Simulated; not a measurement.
**A spherical jellium cluster from 15 to 21 electrons**

Aim: add electrons one at a time to a jellium sphere with rs = 5.87 bohr, try the lowest free levels for each, keep the configuration of least energy, and see where shells close. The background charge grows with the count, so each cluster is neutral; its cation and anion are computed too.

The numbers are computed with a radial solver (version 2): non-relativistic spin-polarised Kohn-Sham, LDA (Slater exchange, Perdew-Wang correlation), spherically averaged shells.

**1. The model**

| Quantity | Value |
| --- | --- |
| well | a jellium sphere with rs = 5.87 bohr |
| functional | LDA (Slater exchange, Perdew-Wang correlation) |
| levels | named by radial order: 1s, 1p, 1d, 2s, 1f and so on |
| units | hartree and bohr; summary energies in eV |
| configuration carried in | 1s2 1p6 1d(up 5, down 1) (N = 14, energy -0.884196) |

**2. 15 electrons**

Next run: add 1d down. Settings:

```ini
kind = jellium
xc = PW
rs = 5.87  # bohr
electrons = 15
background = 15  # e
configuration = 1s2 1p6 1d(up 5, down 2)
```

The run is started by

```bash
$ python run_model.py task.json out
```

task.json names the series; the program runs every candidate in turn, and a move starts from the lowest state found so far. In the records, mag is the spin moment and err the last SCF error.

From the run's result record (rounded, not every field):

```text
{
  "status": "converged",
  "energy_total [hartree]": -0.950546473,
  "energy_kinetic [hartree]": 0.4961431,
  "energy_external [hartree]": -18.59541,
  "energy_hartree [hartree]": 9.290102,
  "energy_xc [hartree]": -1.466738,
  "energy_background [hartree]": 9.325352,
  "orbitals [level, occupation, hartree, mean radius in bohr]": [
    ["1s up", 1, -0.120009, 9.16408],
    ["1p up", 3, -0.104643, 10.6629],
    ["1d up", 5, -0.0845364, 11.7044],
    ["1s down", 1, -0.11523, 8.84711],
    ["1p down", 3, -0.098726, 10.6126],
    ["1d down", 2, -0.0784159, 11.7678]
  ],
  "r2_mean [bohr^2]": 128.5046,
  "mag [bohr magneton]": 3,
  "err": 4.1e-10,
  "spill_out [electrons]": 1.693347
}
```

Wall time 0.11 s (1 thread of Arm Neoverse N1, shared host); peak memory 0.23 GiB.

Next run: add 2s up. Changed: configuration = 1s2 1p6 1d(up 5, down 1) 2s(up 1, down 0).

Result:

```text
{
  "status": "converged",
  "energy_total [hartree]": -0.945803022,
  "energy_kinetic [hartree]": 0.5004883,
  "energy_external [hartree]": -18.5834,
  "energy_hartree [hartree]": 9.27422,
  "energy_xc [hartree]": -1.46246,
  "energy_background [hartree]": 9.325352,
  "orbitals [level, occupation, hartree, mean radius in bohr]": [
    ["1s up", 1, -0.121777, 9.3687],
    ["1p up", 3, -0.107112, 10.7618],
    ["1d up", 5, -0.0873912, 11.7357],
    ["2s up", 1, -0.0737422, 9.12566],
    ["1s down", 1, -0.111456, 9.61599],
    ["1p down", 3, -0.0975764, 10.8608],
    ["1d down", 1, -0.0782063, 11.8551]
  ],
  "r2_mean [bohr^2]": 128.9324,
  "mag [bohr magneton]": 5,
  "err": 2.2e-10,
  "spill_out [electrons]": 1.78531
}
```

Next run: add 2s down. Changed: configuration = 1s2 1p6 1d(up 5, down 1) 2s(up 0, down 1).

Result:

```text
{
  "status": "converged",
  "energy_total [hartree]": -0.942230879,
  "energy_kinetic [hartree]": 0.5014677,
  "energy_external [hartree]": -18.58083,
  "energy_hartree [hartree]": 9.271499,
  "energy_xc [hartree]": -1.459722,
  "energy_background [hartree]": 9.325352,
  "orbitals [level, occupation, hartree, mean radius in bohr]": [
    ["1s up", 1, -0.119174, 9.84343],
    ["1p up", 3, -0.106057, 10.8693],
    ["1d up", 5, -0.0867541, 11.75],
    ["1s down", 1, -0.115232, 9.00423],
    ["1p down", 3, -0.0993079, 10.7164],
    ["1d down", 1, -0.0793946, 11.8264],
    ["2s down", 1, -0.0703007, 9.37019]
  ],
  "r2_mean [bohr^2]": 129.0143,
  "mag [bohr magneton]": 3,
  "err": 1.8e-10,
  "spill_out [electrons]": 1.785758
}
```

Next run: move 1d down to 2s up: the same state as a run above.

Next run: move 1d up to 1d down. Changed: configuration = 1s2 1p6 1d(up 4, down 3).

Result:

```text
{
  "status": "converged",
  "energy_total [hartree]": -0.946480323,
  "energy_kinetic [hartree]": 0.495308,
  "energy_external [hartree]": -18.59247,
  "energy_hartree [hartree]": 9.287208,
  "energy_xc [hartree]": -1.461881,
  "energy_background [hartree]": 9.325352,
  "orbitals [level, occupation, hartree, mean radius in bohr]": [
    ["1s up", 1, -0.118706, 9.06402],
    ["1p up", 3, -0.102986, 10.644],
    ["1d up", 4, -0.0828031, 11.7202],
    ["1s down", 1, -0.117117, 8.96028],
    ["1p down", 3, -0.101025, 10.6281],
    ["1d down", 3, -0.0807775, 11.7416]
  ],
  "r2_mean [bohr^2]": 128.5975,
  "mag [bohr magneton]": 1,
  "err": 2e-10,
  "spill_out [electrons]": 1.701583
}
```

The cation, at the same background. Changed: electrons = 14, configuration = 1s2 1p6 1d(up 5, down 1).

Result:

```text
{
  "status": "converged",
  "energy_total [hartree]": -0.840943059,
  "energy_kinetic [hartree]": 0.4795748,
  "energy_external [hartree]": -17.58739,
  "energy_hartree [hartree]": 8.323254,
  "energy_xc [hartree]": -1.381737,
  "energy_background [hartree]": 9.325352,
  "orbitals [level, occupation, hartree, mean radius in bohr]": [
    ["1s up", 1, -0.186509, 9.10087],
    ["1p up", 3, -0.170961, 10.4497],
    ["1d up", 5, -0.150042, 11.4037],
    ["1s down", 1, -0.179545, 8.68573],
    ["1p down", 3, -0.162421, 10.3721],
    ["1d down", 1, -0.141163, 11.4677]
  ],
  "r2_mean [bohr^2]": 121.326,
  "mag [bohr magneton]": 4,
  "err": 2.5e-10,
  "spill_out [electrons]": 1.207792
}
```

The anion, at the same background. Changed: electrons = 16, configuration = 1s2 1p6 1d(up 5, down 3).

Result:

```text
{
  "status": "converged",
  "energy_total [hartree]": -0.998615073,
  "energy_kinetic [hartree]": 0.5072077,
  "energy_external [hartree]": -19.55837,
  "energy_hartree [hartree]": 10.27519,
  "energy_xc [hartree]": -1.547989,
  "energy_background [hartree]": 9.325352,
  "orbitals [level, occupation, hartree, mean radius in bohr]": [
    ["1s up", 1, -0.0565927, 9.19575],
    ["1p up", 3, -0.0413117, 10.8729],
    ["1d up", 5, -0.0219618, 12.0374],
    ["1s down", 1, -0.0536705, 8.97969],
    ["1p down", 3, -0.037652, 10.8462],
    ["1d down", 3, -0.0182039, 12.0969]
  ],
  "r2_mean [bohr^2]": 136.3198,
  "mag [bohr magneton]": 2,
  "err": 8.3e-10,
  "spill_out [electrons]": 2.308038
}
```

| candidate | configuration | above the lowest (eV) |
| --- | --- | --- |
| add 1d down | 1s2 1p6 1d(up 5, down 2) | lowest |
| add 2s up | 1s2 1p6 1d(up 5, down 1) 2s(up 1, down 0) | 0.129 |
| add 2s down | 1s2 1p6 1d(up 5, down 1) 2s(up 0, down 1) | 0.226 |
| move 1d down to 2s up | 1s2 1p6 1d(up 5, down 1) 2s(up 1, down 0) | 0.129 |
| move 1d up to 1d down | 1s2 1p6 1d(up 4, down 3) | 0.111 |

Kept: 1s2 1p6 1d(up 5, down 2).

From the same record, its empty bound levels (hartree) and its density (bohr, e/bohr³):

```text
empty: [["2s up", -0.072478], ["1f up", -0.060552], ["2p up", -0.044414], ["2s down", -0.06999], ["1f down", -0.054688], ["2p down", -0.041457]]
r: [0.4534, 1.593, 2.732, 3.872, 5.011, 6.151, 7.29, 8.429, 9.569, 10.71, 11.85, 12.99, 14.13, 15.27, 16.41, 17.54, 18.68, 19.82, 20.96, 22.1]
n: [0.0005537, 0.0005935, 0.0006784, 0.0008085, 0.0009776, 0.001171, 0.001357, 0.001493, 0.001522, 0.001399, 0.001127, 0.0007755, 0.0004507, 0.000225, 0.0001006, 4.199e-05, 1.649e-05, 6.235e-06, 2.298e-06, 8.33e-07]
```

**3. Electron number 16**

Next run: add 1d down. Settings:

```ini
kind = jellium
xc = PW
rs = 5.87  # bohr
electrons = 16
background = 16  # e
configuration = 1s2 1p6 1d(up 5, down 3)
```

From the run's result record (rounded, not every field):

```text
{
  "status": "converged",
  "energy_total [hartree]": -1.01994198,
  "energy_kinetic [hartree]": 0.5229024,
  "energy_external [hartree]": -20.71352,
  "energy_hartree [hartree]": 10.35093,
  "energy_xc [hartree]": -1.564616,
  "energy_background [hartree]": 10.38436,
  "orbitals [level, occupation, hartree, mean radius in bohr]": [
    ["1s up", 1, -0.119668, 9.22764],
    ["1p up", 3, -0.104507, 10.8389],
    ["1d up", 5, -0.0850485, 11.909],
    ["1s down", 1, -0.116696, 9.01022],
    ["1p down", 3, -0.100792, 10.8057],
    ["1d down", 3, -0.0812067, 11.9498]
  ],
  "r2_mean [bohr^2]": 133.9049,
  "mag [bohr magneton]": 2,
  "err": 4.8e-10,
  "spill_out [electrons]": 1.762672
}
```

It took 0.11 s on 1 thread of Arm Neoverse N1, shared host; peak memory 0.23 GiB.

Next run: add 2s up. Changed: configuration = 1s2 1p6 1d(up 5, down 2) 2s(up 1, down 0).

Result:

```text
{
  "status": "converged",
  "energy_total [hartree]": -1.01441364,
  "energy_kinetic [hartree]": 0.5279064,
  "energy_external [hartree]": -20.70182,
  "energy_hartree [hartree]": 10.33436,
  "energy_xc [hartree]": -1.559218,
  "energy_background [hartree]": 10.38436,
  "orbitals [level, occupation, hartree, mean radius in bohr]": [
    ["1s up", 1, -0.121327, 9.44879],
    ["1p up", 3, -0.106898, 10.938],
    ["1d up", 5, -0.0878076, 11.9353],
    ["2s up", 1, -0.0757363, 9.19225],
    ["1s down", 1, -0.11315, 9.81075],
    ["1p down", 3, -0.0998299, 11.0531],
    ["1d down", 2, -0.0811372, 12.0312]
  ],
  "r2_mean [bohr^2]": 134.2844,
  "mag [bohr magneton]": 4,
  "err": 3.8e-10,
  "spill_out [electrons]": 1.845545
}
```

Next run: add 2s down. Changed: configuration = 1s2 1p6 1d(up 5, down 2) 2s(up 0, down 1).

Result:

```text
{
  "status": "converged",
  "energy_total [hartree]": -1.01191161,
  "energy_kinetic [hartree]": 0.5286569,
  "energy_external [hartree]": -20.70007,
  "energy_hartree [hartree]": 10.33251,
  "energy_xc [hartree]": -1.557378,
  "energy_background [hartree]": 10.38436,
  "orbitals [level, occupation, hartree, mean radius in bohr]": [
    ["1s up", 1, -0.118579, 9.97856],
    ["1p up", 3, -0.105792, 11.0571],
    ["1d up", 5, -0.087139, 11.9546],
    ["1s down", 1, -0.116717, 9.17254],
    ["1p down", 3, -0.10138, 10.905],
    ["1d down", 2, -0.082156, 12.0004],
    ["2s down", 1, -0.0732971, 9.37873]
  ],
  "r2_mean [bohr^2]": 134.3356,
  "mag [bohr magneton]": 2,
  "err": 8.8e-10,
  "spill_out [electrons]": 1.845658
}
```

Next run: move 1d down to 2s up: the same state as a run above.

Next run: move 1d up to 1d down. Changed: configuration = 1s2 1p6 1d(up 4, down 4).

Result:

```text
{
  "status": "converged",
  "energy_total [hartree]": -1.01802416,
  "energy_kinetic [hartree]": 0.5225221,
  "energy_external [hartree]": -20.71216,
  "energy_hartree [hartree]": 10.34959,
  "energy_xc [hartree]": -1.562335,
  "energy_background [hartree]": 10.38436,
  "orbitals [level, occupation, hartree, mean radius in bohr]": [
    ["1s up", 1, -0.118308, 9.12219],
    ["1p up", 3, -0.10279, 10.8215],
    ["1d up", 4, -0.0832646, 11.927],
    ["1s down", 1, -0.118308, 9.12219],
    ["1p down", 3, -0.10279, 10.8215],
    ["1d down", 4, -0.0832646, 11.927]
  ],
  "r2_mean [bohr^2]": 133.9447,
  "mag [bohr magneton]": 0,
  "err": 3.4e-11,
  "spill_out [electrons]": 1.766356
}
```

The cation, at the same background. Changed: electrons = 15, configuration = 1s2 1p6 1d(up 5, down 2).

Result:

```text
{
  "status": "converged",
  "energy_total [hartree]": -0.907950878,
  "energy_kinetic [hartree]": 0.5074791,
  "energy_external [hartree]": -19.65957,
  "energy_hartree [hartree]": 9.337484,
  "energy_xc [hartree]": -1.477707,
  "energy_background [hartree]": 10.38436,
  "orbitals [level, occupation, hartree, mean radius in bohr]": [
    ["1s up", 1, -0.184838, 9.18227],
    ["1p up", 3, -0.169548, 10.6351],
    ["1d up", 5, -0.149351, 11.6189],
    ["1s down", 1, -0.179989, 8.86531],
    ["1p down", 3, -0.16356, 10.5792],
    ["1d down", 2, -0.143132, 11.6664]
  ],
  "r2_mean [bohr^2]": 126.9625,
  "mag [bohr magneton]": 3,
  "err": 2.7e-10,
  "spill_out [electrons]": 1.280413
}
```

The anion, at the same background. Changed: electrons = 17, configuration = 1s2 1p6 1d(up 5, down 4).

Result:

```text
{
  "status": "converged",
  "energy_total [hartree]": -1.07115907,
  "energy_kinetic [hartree]": 0.5332116,
  "energy_external [hartree]": -21.72331,
  "energy_hartree [hartree]": 11.38228,
  "energy_xc [hartree]": -1.647712,
  "energy_background [hartree]": 10.38436,
  "orbitals [level, occupation, hartree, mean radius in bohr]": [
    ["1s up", 1, -0.0573494, 9.24254],
    ["1p up", 3, -0.0422293, 11.0396],
    ["1d up", 5, -0.0234611, 12.2287],
    ["1s down", 1, -0.0559801, 9.13047],
    ["1p down", 3, -0.0404945, 11.0258],
    ["1d down", 4, -0.0216779, 12.2566]
  ],
  "r2_mean [bohr^2]": 141.4307,
  "mag [bohr magneton]": 1,
  "err": 6.5e-10,
  "spill_out [electrons]": 2.368139
}
```

| candidate | configuration | above the lowest (eV) |
| --- | --- | --- |
| add 1d down | 1s2 1p6 1d(up 5, down 3) | lowest |
| add 2s up | 1s2 1p6 1d(up 5, down 2) 2s(up 1, down 0) | 0.150 |
| add 2s down | 1s2 1p6 1d(up 5, down 2) 2s(up 0, down 1) | 0.219 |
| move 1d down to 2s up | 1s2 1p6 1d(up 5, down 2) 2s(up 1, down 0) | 0.150 |
| move 1d up to 1d down | 1s2 1p6 1d(up 4, down 4) | 0.0522 |

Kept: 1s2 1p6 1d(up 5, down 3).

**4. 17 electrons**

Next run: add 1d down. Settings:

```ini
kind = jellium
xc = PW
rs = 5.87  # bohr
electrons = 17
background = 17  # e
configuration = 1s2 1p6 1d(up 5, down 4)
```

From the run's result record (rounded, not every field):

```text
{
  "status": "converged",
  "energy_total [hartree]": -1.09194394,
  "energy_kinetic [hartree]": 0.5485781,
  "energy_external [hartree]": -22.9237,
  "energy_hartree [hartree]": 11.45879,
  "energy_xc [hartree]": -1.664064,
  "energy_background [hartree]": 11.48845,
  "orbitals [level, occupation, hartree, mean radius in bohr]": [
    ["1s up", 1, -0.119266, 9.27391],
    ["1p up", 3, -0.104258, 11.0098],
    ["1d up", 5, -0.0854002, 12.1106],
    ["1s down", 1, -0.117878, 9.16078],
    ["1p down", 3, -0.102502, 10.9928],
    ["1d down", 4, -0.083582, 12.1302]
  ],
  "r2_mean [bohr^2]": 139.1553,
  "mag [bohr magneton]": 1,
  "err": 4.4e-10,
  "spill_out [electrons]": 1.827022
}
```

Run time: 0.11 s. Hardware: 1 thread of Arm Neoverse N1, shared host; peak memory 0.23 GiB.

Next run: add 2s up. Changed: configuration = 1s2 1p6 1d(up 5, down 3) 2s(up 1, down 0).

Result:

```text
{
  "status": "converged",
  "energy_total [hartree]": -1.08584898,
  "energy_kinetic [hartree]": 0.5541563,
  "energy_external [hartree]": -22.91239,
  "energy_hartree [hartree]": 11.44177,
  "energy_xc [hartree]": -1.657834,
  "energy_background [hartree]": 11.48845,
  "orbitals [level, occupation, hartree, mean radius in bohr]": [
    ["1s up", 1, -0.120807, 9.51338],
    ["1p up", 3, -0.106566, 11.1092],
    ["1d up", 5, -0.0880593, 12.1323],
    ["2s up", 1, -0.0775199, 9.27509],
    ["1s down", 1, -0.114516, 9.99041],
    ["1p down", 3, -0.10168, 11.2379],
    ["1d down", 3, -0.083605, 12.2057]
  ],
  "r2_mean [bohr^2]": 139.4917,
  "mag [bohr magneton]": 3,
  "err": 7.5e-10,
  "spill_out [electrons]": 1.901199
}
```

Next run: add 2s down. Changed: configuration = 1s2 1p6 1d(up 5, down 3) 2s(up 0, down 1).

Result:

```text
{
  "status": "converged",
  "energy_total [hartree]": -1.0842815,
  "energy_kinetic [hartree]": 0.554665,
  "energy_external [hartree]": -22.91132,
  "energy_hartree [hartree]": 11.44065,
  "energy_xc [hartree]": -1.656729,
  "energy_background [hartree]": 11.48845,
  "orbitals [level, occupation, hartree, mean radius in bohr]": [
    ["1s up", 1, -0.117922, 10.1023],
    ["1p up", 3, -0.105425, 11.2398],
    ["1d up", 5, -0.0873721, 12.1561],
    ["1s down", 1, -0.117915, 9.32515],
    ["1p down", 3, -0.103084, 11.0871],
    ["1d down", 3, -0.0844925, 12.1738],
    ["2s down", 1, -0.0759756, 9.40358]
  ],
  "r2_mean [bohr^2]": 139.5206,
  "mag [bohr magneton]": 1,
  "err": 1.1e-09,
  "spill_out [electrons]": 1.901138
}
```

Next run: move 1d down to 2s up: the same state as a run above.

The cation, at the same background. Changed: electrons = 16, configuration = 1s2 1p6 1d(up 5, down 3).

Result:

```text
{
  "status": "converged",
  "energy_total [hartree]": -0.97798676,
  "energy_kinetic [hartree]": 0.5341833,
  "energy_external [hartree]": -21.8249,
  "energy_hartree [hartree]": 10.39988,
  "energy_xc [hartree]": -1.575602,
  "energy_background [hartree]": 11.48845,
  "orbitals [level, occupation, hartree, mean radius in bohr]": [
    ["1s up", 1, -0.183187, 9.2471],
    ["1p up", 3, -0.168101, 10.8147],
    ["1d up", 5, -0.148569, 11.8297],
    ["1s down", 1, -0.180179, 9.02911],
    ["1p down", 3, -0.164349, 10.7777],
    ["1d down", 3, -0.144672, 11.8608]
  ],
  "r2_mean [bohr^2]": 132.4191,
  "mag [bohr magneton]": 2,
  "err": 4e-10,
  "spill_out [electrons]": 1.347659
}
```

The anion, at the same background. Changed: electrons = 18, configuration = 1s2 1p6 1d10.

Result:

```text
{
  "status": "converged",
  "energy_total [hartree]": -1.14590093,
  "energy_kinetic [hartree]": 0.5582035,
  "energy_external [hartree]": -23.97916,
  "energy_hartree [hartree]": 12.53532,
  "energy_xc [hartree]": -1.74871,
  "energy_background [hartree]": 11.48845,
  "orbitals [level, occupation, hartree, mean radius in bohr]": [
    ["1s up", 1, -0.0579893, 9.27127],
    ["1p up", 3, -0.0429794, 11.2018],
    ["1d up", 5, -0.0247529, 12.4187],
    ["1s down", 1, -0.0579893, 9.27127],
    ["1p down", 3, -0.0429794, 11.2018],
    ["1d down", 5, -0.0247529, 12.4187]
  ],
  "r2_mean [bohr^2]": 146.428,
  "mag [bohr magneton]": 0,
  "err": 1.6e-09,
  "spill_out [electrons]": 2.424307
}
```

| candidate | configuration | above the lowest (eV) |
| --- | --- | --- |
| add 1d down | 1s2 1p6 1d(up 5, down 4) | lowest |
| add 2s up | 1s2 1p6 1d(up 5, down 3) 2s(up 1, down 0) | 0.166 |
| add 2s down | 1s2 1p6 1d(up 5, down 3) 2s(up 0, down 1) | 0.209 |
| move 1d down to 2s up | 1s2 1p6 1d(up 5, down 3) 2s(up 1, down 0) | 0.166 |

The series goes on from 1s2 1p6 1d(up 5, down 4).

(Continued in part 2 of 3.)
